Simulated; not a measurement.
# Mo3Ru: from a guess to a relaxed structure, part 2 of 2

Aim: relax a trial structure of Mo3Ru and see where it ends.

DFT PBE, scalar-relativistic, plane waves, PAW. The steps go on from the part before.

## Step 4: Spin check on a coarse mesh

input.yaml

```yaml
crystal:
  lattice:
    - [0.0, 3.1325523183, 3.1325523183]
    - [3.1325523183, 0.0, 3.1325523183]
    - [3.1325523183, 3.1325523183, 0.0]
  atoms:
    - { symbol: Mo, position: [0.25, 0.25, 0.25], spin: 1.0 }
    - { symbol: Mo, position: [0.75, 0.75, 0.75], spin: 1.0 }
    - { symbol: Mo, position: [0.0, 0.0, 0.0], spin: 1.0 }
    - { symbol: Ru, position: [0.5, 0.5, 0.5], spin: 1.0 }
basis:
  ecutwfc: 420
kpoints:
  mp_grid: { grid: [6, 6, 6] }
hamiltonian:
  xc: pbe
scf:
  occupations: { method: gaussian, width: 0.1 }
  lower_state_search: "off"
output:
  forces: true
  stress: true
  eigenvalues: true
  populations: true
magnetization:
  spin_polarized: true
```

On the command line:

```bash
> dft run input.yaml --threads 1 --pin off --max-ram 2560MiB --backend cpu --events-out ev --progress --plain --runs-dir out
```

Log, cut to the lines that bear on the results:

```text
[...]
SCF converged after 18 iterations
Magnetization: 0.0000 μB (29.0000 up, 29.0000 down)
Absolute magnetization: 0.0000 μB (∫|ρ↑−ρ↓|, with the PAW one-centre terms)
Spin contamination: 0.0000 ħ² per cell (⟨S²⟩ above its minimum at these occupations)
Per-site moments (μB) at R_I (Å): [(5.767780199735704e-7, 1.1190588281118004), (5.76778019910021e-7, 1.1190588281118004), (1.407765085243169e-6, 1.1190588281118004), (-5.089007141363333e-7, 1.1190588281118004)]
Free energy (F): -20746.071911 eV
[...]
E sigma→0 (E₀):  -20746.059612 eV
Entropy (-TS):   -0.024598 eV (-6.150 meV/atom)
Fermi energy:    21.387530 eV
[...]
--- Forces (eV/Å), atoms counted from 1 ---
  atom   1  Mo     0.00000000    -0.00000000     0.00000000
  atom   2  Mo     0.00000000     0.00000000     0.00000000
  atom   3  Mo    -0.00000000     0.00000000     0.00000000
  atom   4  Ru     0.00000000    -0.00000000    -0.00000000
[...]
--- Stress (GPa, compression-positive) ---
        0.212549       0.000000      -0.000000
       -0.000000       0.212549       0.000000
        0.000000      -0.000000       0.212549
  P = ⅓ Tr σ = 0.2125 GPa (2.125 kbar)
--- Band table (eV; the first three rows and the last of 32) ---
[...]
--- Löwdin populations: 4 sites ---
  site symbol       q [e]    m [muB]
     0     Mo     13.8860     0.0000
     1     Mo     13.8860     0.0000
     2     Mo     14.0058     0.0000
     3     Ru     15.8636    -0.0000
  spilling = 0.006184 (of n_electrons = 58.000000)
```

It took 17 s on 1 thread of Intel Xeon at 2.50GHz (Skylake/Cascade Lake), shared host; peak memory 0.39 GiB.

Per atom:

```csv
atom,Löwdin electrons
Mo1,13.89
Mo2,13.89
Mo3,14.01
Ru4,15.86
```

The Löwdin counts miss 0.36 of the 58 electrons, which the atomic orbitals do not span, so they are no charges.

The same cell is solved with trial moments on Mo and Ru. The largest site moment that stays is 0.00 μB and the cell's total 0.00 μB. The workflow keeps spin only above 0.25 μB on a site, so the next run goes without spin.

## Step 5: Full relaxation

The end of the coarse run is made exact in the group found at a tolerance of 0.06 Å and reduced to its primitive cell.

input.yaml

```yaml
crystal:
  lattice:
    - [0.0, 3.1325523183, 3.1325523183]
    - [3.1325523183, 0.0, 3.1325523183]
    - [3.1325523183, 3.1325523183, 0.0]
  atoms:
    - { symbol: Mo, position: [0.25, 0.25, 0.25] }
    - { symbol: Mo, position: [0.75, 0.75, 0.75] }
    - { symbol: Mo, position: [0.0, 0.0, 0.0] }
    - { symbol: Ru, position: [0.5, 0.5, 0.5] }
basis:
  ecutwfc: 420
kpoints:
  mp_grid: { grid: [12, 12, 12] }
hamiltonian:
  xc: pbe
scf:
  occupations: { method: gaussian, width: 0.1 }
output:
  forces: true
  stress: true
  eigenvalues: true
  write_density: true
  write_potential: true
  elf: true
  volumetric_format: npy
relax:
  adjacent_minimum: "off"
  f_tol: 0.01
  max_steps: 80
  cell: { stress_tol: 0.05 }
```

On the command line:

```bash
> dft run input.yaml --threads 1 --pin off --max-ram 2560MiB --backend cpu --events-out ev --progress --plain --runs-dir out
```

Log, cut to the lines that bear on the results:

```text
Warning: RAYON_NUM_THREADS=1 ignored (pool sized by the plan → 1); use --threads N
[...]
Pseudopotentials: kind: paw
Pseudopotential: Mo, paw, valence charge 14, recommended cutoff 420 eV (normal), Mo.paw
Pseudopotential: Ru, paw, valence charge 16, recommended cutoff 420 eV (normal), Ru.paw
Functional definition: PBE
[...]
Crystal: 4 atoms, lattice volume = 61.479 Å³
Basis set: ecut = 420 eV, 1243 PW (Γ), exchange–correlation on 60×60×60 points (8 copies of the dense FFT grid, shifted against one another)
Bands: 35, of which v1, the nominal top of the filled ones, is band 29 counted from 1 (28 counted from 0)
Symmetry: 48 space group operations
Space group: Fm-3m (ITA 225), of the structure as read, at distance tolerance 3.9e-5 Å
k-points: 72 of 1728
[...]
SCF iter   1: F=—  HF=-20746.080966 eV  |F-HF|=—  |Δ(HF+E_count)|=         —  Δρ=8.61e-3  dr2=5.01e-2  ethr=1.77e-3  ⟨swp⟩=5.1  Hψ=8390  notcnv=0
[...]
  atom   2  Mo    -0.00000000     0.00000000    -0.00000000
  atom   3  Mo     0.00000000    -0.00000000    -0.00000000
  atom   4  Ru     0.00000000     0.00000000    -0.00000000
[...]
--- Stress (GPa, compression-positive) ---
        0.030464      -0.000000       0.000000
       -0.000000       0.030464       0.000000
       -0.000000      -0.000000       0.030464
  P = ⅓ Tr σ = 0.0305 GPa (0.305 kbar)
--- Band table (eV; the first three rows and the last of 72) ---
[...]
--- Relaxed structure (1 steps of the walk, 1 accepted, 1 SCFs on fresh bases) ---
  F+E_penalty+E_count = -20746.07867151 eV   max|allowed force component| = 6.939e-18 eV/Å   (the final SCF, on the basis selected at the relaxed cell)
  cell:  # Å, volume = 61.4787 Å³
    - [0.0, 3.1325523183, 3.1325523183]
    - [3.1325523183, 0.0, 3.1325523183]
    - [3.1325523183, 3.1325523183, 0.0]
  atoms:
    - { symbol: Mo, position: [0.25, 0.25, 0.25] }
    - { symbol: Mo, position: [0.7500000000000001, 0.7500000000000001, 0.7500000000000001] }
    - { symbol: Mo, position: [0.0, 0.0, 0.0] }
    - { symbol: Ru, position: [0.5, 0.5, 0.5] }
```

Run time: 37 s. Hardware: 1 thread of Intel Xeon at 2.50GHz (Skylake/Cascade Lake), shared host; peak memory 0.45 GiB.

The steps of the relaxation:

```
step  E - E(step 1) (eV/cell)  largest force component (eV/Å)  pressure (GPa)  volume (Å³)
   1                   0.0000                          0.0000            0.03        61.48
   2                   0.0000                          0.0000            0.03        61.48
```

Step 1 is the start. Step 2 repeats the geometry before it on a plane-wave basis chosen anew for that cell, so its energy need not be comparable with the rows above.

Lengths and angles in the start's conventional setting:

|  | before | after | change |
| --- | --- | --- | --- |
| a (Å) | 6.265 | 6.265 | 0.0 % |
| b (Å) | 6.265 | 6.265 | 0.0 % |
| c (Å) | 6.265 | 6.265 | 0.0 % |
| volume (Å³/atom) | 15.37 | 15.37 | 0.0 % |
| shortest distance (Å) | 2.713 | 2.713 | 0.0 % |
| space group (0.01 Å) | Fm-3m | Fm-3m | same |

Forces and stress were held to the start's 48 operations: a distortion of lower symmetry was not tested.

The maps below are laid out on this run's own conventional cell (a, b, c = 6.265, 6.265, 6.265 Å).

Density in a lattice plane of the grid's cell (edges 6.27 and 6.27 Å, at 0.000 of the third edge), which holds Mo and Ru.

Ten even steps from '0' (0.24 e/Å³) to '9' (9.99 e/Å³):
```
653100000147874100000135
321000000013431000000012
000000000000000000000000
000000000000000000000000
000000000000000000000000
000000000000000000000000
000000000000000000000000
431000000012321000000013
874100000135653100000147
995100000146664100000159
874100000135653100000147
431000000012321000000013
000000000000000000000000
000000000000000000000000
000000000000000000000000
000000000000000000000000
000000000000000000000000
321000000013431000000012
653100000147874100000135
664100000159995100000146
```
Columns run along the first of these edges and rows up along the second, over one cell in 24 and 20 even steps from the bottom left corner. Atoms in the plane (fractional): Mo at (0.00, 0.00), Mo at (0.50, 0.50), Ru at (0.00, 0.50), Ru at (0.50, 0.00).

ELF in the same plane.

Ten even steps from ' ' (0.15) to '@' (0.70):
```
##@@@@==  ..==::..==%%%%**%%%%==..::==..  ==@@@@
%%%%**::..--++--::::++##%%##++::::--++--..::**%%
......::--======--::....::....::--======--::....
    ::======--======--::..::--======--======::  
--====++==------==++====--====++==------==++====
..::--======--======::      ::======--======--::
::....::--======--::..........::--======--::....
%%##++::::--++--..::**%%%%%%**::..--++--::::++##
**%%%%==..::==..  ==@@@@##@@@@==  ..==::..==%%%%
  ++%%++..::--    ++@@**..**@@++    --::..++%%++
**%%%%==..::==..  ==@@@@##@@@@==  ..==::..==%%%%
%%##++::::--++--..::**%%%%%%**::..--++--::::++##
::....::--======--::..........::--======--::....
..::--======--======::      ::======--======--::
--====++==------==++====--====++==------==++====
    ::======--======--::..::--======--======::  
......::--======--::....::....::--======--::....
%%%%**::..--++--::::++##%%##++::::--++--..::**%%
##@@@@==  ..==::..==%%%%**%%%%==..::==..  ==@@@@
..**@@++    --::..++%%++  ++%%++..::--    ++@@**
```
Columns run along the first of these edges and rows up along the second, over one cell in 24 and 20 even steps from the bottom left corner. Atoms in the plane (fractional): Mo at (0.00, 0.00), Mo at (0.50, 0.50), Ru at (0.00, 0.50), Ru at (0.50, 0.00).

Both are smooth fields of the valence electrons: close to the nuclei they are not physical.

## Step 6: Results

This closing draws on all 2 parts. Changes of volume or cell count from the first structure of part 1.

| quantity | value |
| --- | --- |
| symmetry at the end (tolerance 0.05 Å) | space group Fm-3m (No. 225) |
| conventional cell | a = 6.265 Å, b = 6.265 Å, c = 6.265 Å, α = 90.00°, β = 90.00°, γ = 90.00° |
| volume | 15.37 Å³/atom |
| energy over the elements | +0.17 eV/atom |
| gap on the mesh | none (metal) |

The space group Fm-3m (No. 225) is kept, and the volume per atom shrinks by 5.6 % from the first guess. The formation energy is positive, so the separate elements lie lower. No finished test with a distortion of lower symmetry is shown, so the end may be a saddle point. Other magnetic orders were not searched.
